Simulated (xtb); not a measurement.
**C3H6FSi+ (SMILES C=C[SiH+]CF): GFN2-xTB**

Aim: a geometry optimisation of C3H6FSi+. 

Program for the calculation: xtb 6.7.1.

2 further runs of the same task are left out: 2 set aside as unsound or not needed.

### 1 The system as given

C3H6FSi+: 11 atoms, total charge +1, spin state singlet. As SMILES, `C=C[SiH+]CF`. All atoms were displaced at random from a relaxed shape. The run starts from this shape.

Bond lengths: C1–C2 1.444 Å, C2–Si3 1.795 Å, Si3–C4 1.832 Å, C4–F5 1.371 Å, C1–H6 1.101 Å, C1–H7 1.130 Å, C2–H8 1.201 Å, Si3–H9 1.476 Å, C4–H10 1.164 Å, C4–H11 1.196 Å. Some angles: C1–C2–Si3 125.2°, C2–Si3–C4 121.6°, Si3–C4–F5 111.0°, C1–C2–H8 112.3°, Si3–C2–H8 122.1°, C2–C1–H6 123.0°, C2–C1–H7 121.1°, C2–Si3–H9 117.5°, C4–Si3–H9 119.3°, Si3–C4–H10 120.2°.

### 2 A geometry optimisation at GFN2-xTB

File detailed.inp:

```
$opt
   hessian=lindh-d2
$end
```

File start.xyz:

```xyz
11

C     -1.80015000    -0.60425000     0.52933000
C     -0.49046000    -0.89277000     1.06383000
Si     1.04498000    -0.16085000     0.49037000
C      1.11497000     0.84769000    -1.03701000
F     -0.14482000     1.10413000    -1.51346000
H     -2.72821000    -0.99651000     0.97308000
H     -1.92985000     0.07360000    -0.36578000
H     -0.54166000    -1.57704000     2.04963000
H      2.30018000    -0.65523000     1.08864000
H      1.55856000     0.39921000    -2.01532000
H      1.62483000     1.92097000    -0.89929000
```

Command:

```
$ xtb --gfn 2 --chrg 1 --opt normal --input detailed.inp -P 1 -- start.xyz > xtb.out 2> xtb.err
```

Output:

```text
* xtb version 6.7.1
[...]
          :  # basis functions                  32          :
[...]
          :  # electrons                        28          :
[...]
          :  Hamiltonian                  GFN2-xTB          :
[...]
          :  net charge                          1          :
          :  unpaired electrons                  0          :
[...]
   *** convergence criteria satisfied after 14 iterations ***
[...]
   *** GEOMETRY OPTIMIZATION CONVERGED AFTER 11 ITERATIONS ***
[...]
   *** convergence criteria satisfied after 3 iterations ***
[...]
         ::                     SUMMARY                     ::
         :::::::::::::::::::::::::::::::::::::::::::::::::::::
         :: total energy             -15.437478446462 Eh    ::
         :: gradient norm              0.000579299361 Eh/a0 ::
         :: HOMO-LUMO gap              2.797892037744 eV    ::
         ::.................................................::
         :: SCC energy               -15.613027256665 Eh    ::
         :: -> isotropic ES            0.124704834073 Eh    ::
         :: -> anisotropic ES         -0.016670850071 Eh    ::
         :: -> anisotropic XC         -0.003782608320 Eh    ::
         :: -> dispersion             -0.005335921159 Eh    ::
         :: repulsion energy           0.175548810203 Eh    ::
         :: add. restraining           0.000000000000 Eh    ::
         :: total charge               1.000000000000 e     ::
         :::::::::::::::::::::::::::::::::::::::::::::::::::::
[...]
        14        2.0000           -0.6059204             -16.4879 (HOMO)
        15                         -0.5030997             -13.6900 (LUMO)
[...]
     #   Z          covCN         q      C6AA      α(0)
     1   6 C        2.850    -0.029    28.717     8.783
     2   6 C        2.785    -0.084    30.082     8.984
     3  14 Si       2.703     0.607   170.298    28.660
     4   6 C        3.502     0.014    21.915     6.942
     5   9 F        0.795    -0.219    11.432     3.994
     6   1 H        0.926     0.128     1.553     1.949
     7   1 H        0.926     0.128     1.553     1.949
     8   1 H        0.925     0.136     1.488     1.908
     9   1 H        0.921     0.068     2.103     2.268
    10   1 H        0.923     0.125     1.575     1.963
    11   1 H        0.923     0.125     1.570     1.959
[...]
     #   Z sym  total        # sym  WBO       # sym  WBO       # sym  WBO
 ---------------------------------------------------------------------------
     1   6 C    3.929 --     2 C    1.863     7 H    0.960     6 H    0.958
                             3 Si   0.143
     2   6 C    3.984 --     1 C    1.863     3 Si   1.097     8 H    0.919
     3  14 Si   3.251 --     2 C    1.097     4 C    0.950     9 H    0.883
                             1 C    0.143
     4   6 C    3.897 --     5 F    0.962     3 Si   0.950    10 H    0.938
                            11 H    0.938
     5   9 F    1.043 --     4 C    0.962
     6   1 H    0.984 --     1 C    0.958
     7   1 H    0.984 --     1 C    0.960
     8   1 H    0.981 --     2 C    0.919
     9   1 H    0.995 --     3 Si   0.883
    10   1 H    0.984 --     4 C    0.938
[...]
molecular dipole:
                 x           y           z       tot (Debye)
 q only:        1.278      -0.747       1.043
   full:        1.582      -0.697       1.006       5.084
molecular quadrupole (traceless):
[...]
          | TOTAL ENERGY              -15.437478446462 Eh   |
          | GRADIENT NORM               0.000579299361 Eh/α |
          | HOMO-LUMO GAP               2.797892037744 eV   |
           -------------------------------------------------
[...]
```

Standard error:

```text
normal termination of xtb
```

It also wrote xtbopt.xyz:

```text
11
 energy: -15.437478446462 gnorm: 0.000579299361 xtb: 6.7.1
C           -1.79487713027710       -0.60398554608249        0.55933751586587
C           -0.59649410508934       -0.87842098796361        1.09344423227413
Si           1.03093680180070       -0.26012306926016        0.44164137649368
C            1.12837314459626        0.88065574654705       -1.09353822426519
F           -0.14842564111394        1.15056434798022       -1.51619306245748
H           -2.69630750042755       -1.00641539065046        0.99730151618202
H           -1.93182830140481        0.01605219305787       -0.31313653426696
H           -0.55236280656694       -1.51354332652947        1.97733693909000
H            2.31183120077894       -0.59392230072265        1.04383017788667
H            1.65272937236477        0.41988060906384       -1.94214647847563
H            1.60479496533901        1.84820772455986       -0.88385745832710
```

Wall time 0.2 s (1 thread of Intel Xeon at 2.70GHz, shared host).

Step by step:

| step | energy from the first frame kept (eV) |
| --- | --- |
| 0 | 0.0000 |
| 1 | -0.7403 |
| 2 | -0.7070 |
| 3 | -0.8185 |
| 4 | -0.7051 |
| 5 | -0.8532 |
| 6 | -0.8492 |
| 7 | -0.8553 |
| 8 | -0.8552 |
| 9 | -0.8555 |
| 10 | -0.8555 |

After the run. Bond lengths: C1–C2 1.340 Å, C2–Si3 1.859 Å, Si3–C4 1.915 Å, C4–F5 1.372 Å, C1–H6 1.080 Å, C1–H7 1.079 Å, C2–H8 1.089 Å, Si3–H9 1.454 Å, C4–H10 1.099 Å, C4–H11 1.099 Å. Some angles: C1–C2–Si3 125.1°, C2–Si3–C4 121.6°, Si3–C4–F5 108.5°, C1–C2–H8 118.6°, Si3–C2–H8 116.3°, C2–C1–H6 120.6°, C2–C1–H7 123.6°, C2–Si3–H9 123.3°, C4–Si3–H9 115.1°, Si3–C4–H10 113.2°.

### 3 Summary of results

Level: GFN2-xTB.

| quantity | value |
| --- | --- |
| total energy at the end | -15.43748 Eh |
| HOMO energy | -16.49 eV |
| LUMO energy | -13.69 eV |
| HOMO–LUMO gap | 2.80 eV |
| dispersion energy | -14.01 kJ/mol |
| mean polarisability (D4 model) | 69.4 bohr³ |

In words: At the final geometry: Bond lengths: C1–C2 1.340 Å, C2–Si3 1.859 Å, Si3–C4 1.915 Å, C4–F5 1.372 Å, C1–H6 1.080 Å, C1–H7 1.079 Å, C2–H8 1.089 Å, Si3–H9 1.454 Å, C4–H10 1.099 Å, C4–H11 1.099 Å. Some angles: C1–C2–Si3 125.1°, C2–Si3–C4 121.6°, Si3–C4–F5 108.5°, C1–C2–H8 118.6°, Si3–C2–H8 116.3°, C2–C1–H6 120.6°, C2–C1–H7 123.6°, C2–Si3–H9 123.3°, C4–Si3–H9 115.1°, Si3–C4–H10 113.2°. The optimisation took 11 steps and changed the energy by -0.856 eV.
